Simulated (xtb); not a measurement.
**GFN2-xTB run of C4H13NSi (SiMe3(NHMe))**

What is the electronic atomisation energy of C4H13NSi (SiMe3(NHMe)) at GFN2-xTB? 

Program for the calculation: xtb 6.7.1.

7 further runs of the same task are left out: 7 set aside as unsound or not needed.

### Step 1. The molecule

C4H13NSi has 19 atoms, charge 0, and is taken as a singlet. As SMILES, `CN[Si](C)(C)C`. Geometry: relaxed at GFN2-xTB. This is one conformer, not always the lowest.

Some bond lengths: Si1–C2 1.906 Å, Si1–C6 1.916 Å, Si1–C10 1.901 Å, Si1–N14 1.731 Å, N14–C15 1.445 Å, C2–H3 1.085 Å, C2–H4 1.085 Å, C2–H5 1.086 Å, C6–H7 1.086 Å, C6–H8 1.087 Å, C6–H9 1.086 Å, C10–H11 1.085 Å, C10–H12 1.084 Å, C10–H13 1.084 Å, N14–H16 1.009 Å, C15–H17 1.096 Å. Some angles: C2–Si1–C6 108.4°, C2–Si1–C10 111.4°, C2–Si1–N14 107.5°, C6–Si1–C10 109.7°, C6–Si1–N14 114.6°, C10–Si1–N14 105.3°, Si1–N14–C15 123.8°, Si1–C2–H3 111.2°, Si1–C2–H4 111.2°, Si1–C2–H5 111.6°.

### Step 2. Energy and gradient at GFN2-xTB

File struc.xyz:

```xyz
19

Si     0.004510     0.402380    -0.014680
C      0.077850     0.379550     1.890010
H     -0.913100     0.277120     2.320350
H      0.512220     1.295600     2.277510
H      0.682340    -0.443930     2.257310
C      1.797210     0.443340    -0.688920
H      2.335410     1.325560    -0.356380
H      1.813200     0.443710    -1.775430
H      2.359730    -0.424580    -0.356340
C     -0.953320     1.915730    -0.652590
H     -0.972450     1.950070    -1.736970
H     -0.492370     2.834130    -0.306250
H     -1.979980     1.910810    -0.303370
N     -0.922740    -0.971150    -0.515930
C     -0.553520    -2.338010    -0.227290
H     -1.416880    -0.903630    -1.393140
H      0.173480    -2.740640    -0.942340
H     -0.112600    -2.379780     0.765220
H     -1.439000    -2.976300    -0.240780
```

Started as:

```sh
$ xtb -c 0 --json --grad -P 1 -- struc.xyz > xtb.out 2> xtb.err
```

Log:

```text
* xtb version 6.7.1
[...]
          :  # basis functions                  43          :
[...]
          :  # electrons                        38          :
[...]
          :  Hamiltonian                  GFN2-xTB          :
[...]
          :  net charge                          0          :
          :  unpaired electrons                  0          :
[...]
   *** convergence criteria satisfied after 12 iterations ***
[...]
         ::                     SUMMARY                     ::
         :::::::::::::::::::::::::::::::::::::::::::::::::::::
         :: total energy             -19.838466527801 Eh    ::
         :: gradient norm              0.000506229972 Eh/a0 ::
         :: HOMO-LUMO gap              6.358725191990 eV    ::
         ::.................................................::
         :: SCC energy               -20.125960271829 Eh    ::
         :: -> isotropic ES            0.030105608169 Eh    ::
         :: -> anisotropic ES          0.009321561980 Eh    ::
         :: -> anisotropic XC          0.011785262793 Eh    ::
         :: -> dispersion             -0.011866086908 Eh    ::
         :: repulsion energy           0.287493744027 Eh    ::
         :: add. restraining           0.000000000000 Eh    ::
         :: total charge              -0.000000000000 e     ::
         :::::::::::::::::::::::::::::::::::::::::::::::::::::
[...]
        19        2.0000           -0.3546717              -9.6511 (HOMO)
        20                         -0.1209928              -3.2924 (LUMO)
[...]
     #   Z          covCN         q      C6AA      α(0)
     1  14 Si       3.469     0.501   101.946    19.616
     2   6 C        3.649    -0.203    24.879     7.166
     3   1 H        0.925     0.033     2.541     2.493
     4   1 H        0.925     0.026     2.637     2.539
     5   1 H        0.925     0.023     2.695     2.567
     6   6 C        3.647    -0.206    24.957     7.178
     7   1 H        0.925     0.032     2.558     2.501
     8   1 H        0.925     0.028     2.610     2.526
     9   1 H        0.925     0.027     2.633     2.538
    10   6 C        3.650    -0.207    24.969     7.178
    11   1 H        0.925     0.020     2.736     2.587
    12   1 H        0.925     0.019     2.748     2.592
    13   1 H        0.925     0.027     2.631     2.536
    14   7 N        2.588    -0.326    28.392     7.914
[...]
          | TOTAL ENERGY              -19.838466527801 Eh   |
          | GRADIENT NORM               0.000506229972 Eh/α |
          | HOMO-LUMO GAP               6.358725191990 eV   |
           -------------------------------------------------
[...]
```

Standard error:

```text
normal termination of xtb
```

Wall time 0.054 s (1 thread of Intel Xeon Platinum 8259CL at 2.50GHz (Skylake/Cascade Lake), shared host).

### Step 3. The C atom: the energy at GFN2-xTB

File input.xyz:

```xyz
1

C      0.00000     0.00000     0.00000
```

Run the same way, it converges to -1.79330 Eh (log not shown).

### Step 4. The H atom: the energy at GFN2-xTB

File start.xyz:

```xyz
1

H      0.000000     0.000000     0.000000
```

Run the same way, it converges to -0.39348 Eh (log not shown).

### Step 5. The N atom: a single-point energy at GFN2-xTB

File xcontrol:

```
$chrg 0
$spin 3
$end
```

File struc.xyz:

```xyz
1
SiMe3(NHMe)
N      0.000000     0.000000     0.000000
```

Started as:

```sh
$ xtb struc.xyz --gfn 2 -I xcontrol --scc -P 1 > run.log 2> xtb.err
```

Log:

```text
* xtb version 6.7.1
[...]
          :  # basis functions                   4          :
[...]
          :  # electrons                         5          :
[...]
          :  Hamiltonian                  GFN2-xTB          :
[...]
          :  net charge                          0          :
          :  unpaired electrons                  3          :
[...]
   *** convergence criteria satisfied after 42 iterations ***
[...]
         ::                     SUMMARY                     ::
         :::::::::::::::::::::::::::::::::::::::::::::::::::::
         :: total energy              -2.605824161279 Eh    ::
         :: gradient norm              0.000000000000 Eh/a0 ::
         :: HOMO-LUMO gap              0.000000000000 eV    ::
         ::.................................................::
         :: SCC energy                -2.605824161279 Eh    ::
         :: -> isotropic ES            0.001332875000 Eh    ::
         :: -> anisotropic ES          0.000000000000 Eh    ::
         :: -> anisotropic XC          0.000000000000 Eh    ::
         :: -> dispersion              0.000000000000 Eh    ::
         :: repulsion energy           0.000000000000 Eh    ::
         :: add. restraining           0.000000000000 Eh    ::
         :: total charge               0.000000000000 e     ::
         :::::::::::::::::::::::::::::::::::::::::::::::::::::
[...]
         4        1.0000           -0.4656897             -12.6721 (HOMO)
      -------------------------------------------------------------
[...]
     #   Z          covCN         q      C6AA      α(0)
     1   7 N        0.000     0.000    25.360     7.537
 Mol. C6AA /au·bohr⁶  :         25.359930
 Mol. C8AA /au·bohr⁸  :        559.460439
 Mol. α(0) /au        :          7.536598
[...]
molecular dipole:
                 x           y           z       tot (Debye)
 q only:        0.000       0.000       0.000
   full:        0.000       0.000       0.000       0.000
molecular quadrupole (traceless):
[...]
          | TOTAL ENERGY               -2.605824161279 Eh   |
          | GRADIENT NORM               0.000000000000 Eh/α |
          | HOMO-LUMO GAP              12.672060738538 eV   |
           -------------------------------------------------
[...]
```

Standard error:

```text
normal termination of xtb
```

Run time: 0.034 s. Hardware: 1 thread of Intel Xeon Platinum 8259CL at 2.50GHz (Skylake/Cascade Lake), shared host.

### Step 6. The Si atom: the energy at GFN2-xTB

File .CHRG:

```
0
```

File .UHF:

```
2
```

File struc.xyz:

```xyz
1
start
Si     0.000000     0.000000     0.000000
```

Run the same way, it converges to -1.56961 Eh (log not shown).

### Step 7. Results

Level: GFN2-xTB.

```
                                quantity          value
                  molecule: total energy   -19.83847 Eh
                 molecule: dipole moment         0.81 D
                   molecule: HOMO energy       -9.65 eV
                   molecule: LUMO energy       -3.29 eV
                 molecule: HOMO–LUMO gap        6.36 eV
             molecule: dispersion energy  -31.15 kJ/mol
      molecule: largest force on an atom     0.012 eV/Å
molecule: mean polarisability (D4 model)     88.0 bohr³
                    C atom: total energy    -1.79330 Eh
                   C atom: dipole moment         0.00 D
     C atom: HOMO energy (partly filled)      -12.88 eV
                     C atom: LUMO energy      -12.88 eV
  C atom: mean polarisability (D4 model)     12.3 bohr³
                    H atom: total energy    -0.39348 Eh
                   H atom: dipole moment         0.00 D
     H atom: HOMO energy (partly filled)      -10.71 eV
  H atom: mean polarisability (D4 model)      5.0 bohr³
                    N atom: total energy    -2.60582 Eh
                   N atom: dipole moment         0.00 D
     N atom: HOMO energy (partly filled)      -12.67 eV
  N atom: mean polarisability (D4 model)      7.5 bohr³
                   Si atom: total energy    -1.56961 Eh
                  Si atom: dipole moment         0.00 D
    Si atom: HOMO energy (partly filled)       -4.84 eV
                    Si atom: LUMO energy       -4.84 eV
 Si atom: mean polarisability (D4 model)     38.9 bohr³
           electronic atomisation energy      91.827 eV
```

In words: The method runs without spin polarisation, so open shells lack the exchange term that lowers high spin: such energies come out too high. Taking the molecule apart into free atoms costs 91.83 eV (8860 kJ/mol), before zero-point energy and without spin-orbit coupling. Tight-binding and semi-empirical models aren't fitted to free atoms, so this value can be far from the true one. Mulliken charges (molecule) run from -0.33 on N14 to +0.50 on Si1.
